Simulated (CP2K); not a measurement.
# CH7ClSi2 (SMILES [SiH3]C([SiH3])Cl): MNDOD

What is the vertical singlet–triplet gap of CH7ClSi2 at MNDOD? 

The calculation is run with CP2K 2026.2.

3 further runs of the same task are left out: 3 set aside as unsound or not needed.

**1. Starting point**

CH7ClSi2: 11 atoms, total charge 0, spin state singlet. SMILES: `[SiH3]C([SiH3])Cl`. The shape is that of a GFN2-xTB optimisation.

Bond lengths: Si1–C2 1.908 Å, C2–Si3 1.908 Å, C2–Cl4 1.804 Å, Si1–H5 1.464 Å, Si1–H6 1.460 Å, Si1–H7 1.462 Å, C2–H8 1.090 Å, Si3–H9 1.460 Å, Si3–H10 1.462 Å, Si3–H11 1.464 Å. Some angles: Si1–C2–Si3 118.4°, Si1–C2–Cl4 106.3°, Si3–C2–Cl4 106.3°, Si1–C2–H8 110.0°, Si3–C2–H8 110.0°, Cl4–C2–H8 104.8°, C2–Si1–H5 107.5°, C2–Si1–H6 108.3°, C2–Si1–H7 108.4°, C2–Si3–H9 108.3°.

**2. Energy and gradient at MNDOD**

The input, molecule.inp:

```
&GLOBAL
    PROJECT_NAME molecule
    RUN_TYPE ENERGY_FORCE
    PRINT_LEVEL MEDIUM
&END GLOBAL

&FORCE_EVAL
    METHOD QUICKSTEP
    &DFT
        &QS
            METHOD MNDOD
            EPS_DEFAULT 1.0E-10
            &SE
                &COULOMB
                    CUTOFF [angstrom] 50
                    RC_RANGE [angstrom] 0
                &END COULOMB
                &EXCHANGE
                    CUTOFF [angstrom] 50
                    RC_RANGE [angstrom] 0
                &END EXCHANGE
            &END SE
        &END QS
        &POISSON
            PERIODIC NONE
            POISSON_SOLVER ANALYTIC
        &END POISSON
        &SCF
            SCF_GUESS ATOMIC
            EPS_SCF 1.0E-06
            MAX_SCF 100
            ADDED_MOS 4
            &DIAGONALIZATION
                ALGORITHM STANDARD
            &END DIAGONALIZATION
            &MIXING
                METHOD DIRECT_P_MIXING
                ALPHA 0.4
            &END MIXING
        &END SCF
        &PRINT
            &MOMENTS
                PERIODIC F
                REFERENCE COM
                MAX_MOMENT 1
            &END MOMENTS
            &MO ON
                ENERGIES T
                OCCUPATION_NUMBERS T
                NDIGITS 6
                &EACH
                    QS_SCF 0
                &END EACH
                ADD_LAST NUMERIC
            &END MO
            &HIRSHFELD OFF
            &END HIRSHFELD
        &END PRINT
    &END DFT
    &SUBSYS
        &CELL
            ABC 12.2 12.9 11.3
            PERIODIC NONE
        &END CELL
        &COORD
            UNIT bohr
            Si    -1.0967970     2.9149403     0.4689355
            C     -0.6934917    -0.3363146    -1.0361368
            Si     1.9094360    -2.4953267     0.2136902
            Cl    -3.6328473    -1.9927351    -0.5446191
            H      1.2184198     4.3489401    -0.0163083
            H     -1.5041086     2.5722196     3.1765540
            H     -3.2751788     4.1509346    -0.6973278
            H     -0.5300115    -0.1490049    -3.0814063
            H      1.5125368    -2.8549226     2.9201749
            H      1.7619806    -4.9077321    -1.1240847
            H      4.3300806    -1.2509987    -0.2794527
        &END COORD
        &TOPOLOGY
            &CENTER_COORDINATES
            &END CENTER_COORDINATES
        &END TOPOLOGY
    &END SUBSYS
    &PRINT
        &FORCES ON
        &END FORCES
    &END PRINT
&END FORCE_EVAL
```

Command:

```console
$ OMP_NUM_THREADS=1 cp2k.psmp -i molecule.inp > molecule.out 2>&1
```

Log:

```text
CP2K| version string:                                       CP2K version 2026.2
[...]
 GLOBAL| Method name                                                        CP2K
[...]
 GLOBAL| Run type                                                   ENERGY_FORCE
[...]
                             - Atoms:                                         11
[...]
                             - Spherical basis functions:                     38
[...]
 Number of electrons:                                                         26
[...]
     1 P_Mix/Diag. 0.40E+00    0.0     0.81660365       -18.8995328631 -1.89E+01
[...]
    17 DIIS/Diag.  0.15E-06    0.0     0.00000041       -24.4337274301 -3.62E-11
  *** SCF run converged in    17 steps ***
  Core-core repulsion energy [eV]:                           1500.33168167922463
  Core Hamiltonian energy [eV]:                             -1005.57868258648705
  Two-electron integral energy [eV]:                        -2319.25707047744118
  Electronic energy [eV]:                                   -2165.20721782520741
  Total energy [eV]:                                         -664.87553614598289
  Atomic reference energy [eV]:                               664.65028451136232
  Heat of formation [kcal/mol]:                                -5.19442650593481
[...]
 SE_DIPOLE| Moment [Debye]         -0.79540975      -0.47255196       0.59749321
 SE_DIPOLE| Derivative [a.u.]       0.00000000       0.00000000       0.00000000
 ENERGY| Total FORCE_EVAL ( QS ) energy [hartree]            -24.433727430065979
 FORCES| Atomic forces [hartree/bohr]
 FORCES|   Atom     x               y               z               |f|
 FORCES|      1  6.41510675E-04  1.27321769E-02  5.13297345E-03   1.37428993E-02
 FORCES|      2 -2.39196789E-03 -2.66195451E-03  2.69664584E-02   2.72028931E-02
 FORCES|      3  1.14661951E-02 -6.44737259E-03  4.22919042E-03   1.38176805E-02
 FORCES|      4 -1.21577215E-02 -6.81657394E-03  1.25111612E-03   1.39943262E-02
 FORCES|      5 -1.70652605E-02 -8.62248533E-03  4.85000344E-03   1.97254379E-02
 FORCES|      6  3.77441328E-03  5.03251811E-03 -1.77849539E-02   1.88647030E-02
 FORCES|      7  1.64852901E-02 -6.45093750E-03  9.37103697E-03   2.00298706E-02
 FORCES|      8  6.35049639E-03  5.01031510E-03 -3.13187663E-02   3.23465173E-02
 FORCES|      9  5.49069624E-03  1.80769091E-03 -1.78543590E-02   1.87668225E-02
 FORCES|     10  3.51868444E-03  1.66552081E-02  1.04193310E-02   1.99584457E-02
 FORCES|     11 -1.61123363E-02 -1.02385852E-02  4.73796940E-03   1.96693762E-02
 FORCES| Sum     6.80011603E-16 -6.07153217E-16  8.32667268E-17
 FORCES| Total atomic force                                       9.15414745E-16
[...]
```

Run time: 0.28 s. Hardware: 1 thread of Arm Neoverse V1, shared host.

**3. The triplet, same level**

The input, gas.inp:

```
&GLOBAL
   PROJECT gas
   RUN_TYPE ENERGY_FORCE
   PRINT_LEVEL MEDIUM
&END
&FORCE_EVAL
   METHOD QUICKSTEP
   &DFT
      CHARGE 0
      MULTIPLICITY 3
      LSD T
      # Quickstep
      &QS
         METHOD MNDOD
         EPS_DEFAULT 1.0E-10
         &SE
            &COULOMB
               CUTOFF [angstrom] 50
               RC_RANGE [angstrom] 0
            &END
            &EXCHANGE
               CUTOFF [angstrom] 50
               RC_RANGE [angstrom] 0
            &END
         &END
      &END
      # isolated system
      &POISSON
         PERIODIC NONE
         POISSON_SOLVER ANALYTIC
      &END
      &SCF
         SCF_GUESS ATOMIC
         EPS_SCF 1.0E-06
         MAX_SCF 30
         &OT ON
            MINIMIZER DIIS
            PRECONDITIONER FULL_ALL
         &END
         &OUTER_SCF
            EPS_SCF 1.0E-06
            MAX_SCF 10
         &END
      &END
      # extra output
      &PRINT
         &MOMENTS
            PERIODIC F
            REFERENCE COM
            MAX_MOMENT 1
         &END
         &MO_CUBES
            NLUMO 5
            NHOMO -1
            WRITE_CUBE F
         &END
         &HIRSHFELD OFF
         &END
      &END
   &END
   &SUBSYS
      # box in angstrom
      &CELL
         ABC [angstrom] 12.2 12.9 11.3
         PERIODIC NONE
      &END
      &COORD
         UNIT bohr
         Si    -1.0967970     2.9149403     0.4689355
         C     -0.6934917    -0.3363146    -1.0361368
         Si     1.9094360    -2.4953267     0.2136902
         Cl    -3.6328473    -1.9927351    -0.5446191
         H      1.2184198     4.3489401    -0.0163083
         H     -1.5041086     2.5722196     3.1765540
         H     -3.2751788     4.1509346    -0.6973278
         H     -0.5300115    -0.1490049    -3.0814063
         H      1.5125368    -2.8549226     2.9201749
         H      1.7619806    -4.9077321    -1.1240847
         H      4.3300806    -1.2509987    -0.2794527
      &END
      &TOPOLOGY
         &CENTER_COORDINATES
         &END
      &END
   &END
   &PRINT
      &FORCES ON
      &END
   &END
&END
```

Command:

```console
$ OMP_NUM_THREADS=1 cp2k.psmp -i gas.inp > gas.out 2>&1
```

Log, shortened:

```text
CP2K| version string:                                       CP2K version 2026.2
[...]
 GLOBAL| Method name                                                        CP2K
[...]
 GLOBAL| Run type                                                   ENERGY_FORCE
[...]
                             - Atoms:                                         11
[...]
                             - Spherical basis functions:                     38
[...]
 Number of electrons:                                                         14
[...]
     1 OT DIIS     0.15E+00    0.0     0.11030797       -20.1339730046 -2.01E+01
[...]
     1 OT DIIS     0.15E+00    0.0     0.00000087       -24.2900132830 -1.18E-09
  *** SCF run converged in     1 steps ***
  Core-core repulsion energy [eV]:                           1500.33168167922463
  Core Hamiltonian energy [eV]:                              -995.34375429779209
  Two-electron integral energy [eV]:                        -2331.90560541370724
  Electronic energy [eV]:                                   -2161.29655700464582
  Total energy [eV]:                                         -660.96487532542096
  Atomic reference energy [eV]:                               664.65028451136232
  Heat of formation [kcal/mol]:                                84.98756154607011
[...]
 SE_DIPOLE| Moment [Debye]          0.51505173       0.26493829       0.39064253
 SE_DIPOLE| Derivative [a.u.]       0.00000000       0.00000000       0.00000000
 *** WARNING in qs_scf_post_se.F:140 :: Printing of MO cube files not ***
 *** implemented for Semi-Empirical method.                           ***
 ENERGY| Total FORCE_EVAL ( QS ) energy [hartree]            -24.290013283137299
[...]
```

It took 1.4 s on 1 thread of Arm Neoverse V1, shared host.

**4. Outcome**

At MNDOD:

| quantity | value |
| --- | --- |
| singlet: total energy | -24.43373 Eh |
| singlet: dipole moment | 1.10 D |
| singlet: HOMO energy | -10.93 eV |
| singlet: LUMO energy | 0.68 eV |
| singlet: HOMO–LUMO gap | 11.61 eV |
| singlet: heat of formation at this unrelaxed shape | -5.2 kcal/mol |
| singlet: largest force on an atom | 1.663 eV/Å |
| triplet: total energy | -24.29001 Eh |
| triplet: dipole moment | 0.70 D |
| triplet: heat of formation at this unrelaxed shape | 85.0 kcal/mol |
| triplet: largest force on an atom | 4.316 eV/Å |
| vertical energy of the triplet above the singlet | 3.911 eV |

In words: At this shape the triplet lies 3.91 eV (90 kcal/mol) above the singlet. The largest force (singlet) is 1.66 eV/Å: the shape isn't a stationary point for this species at this level.
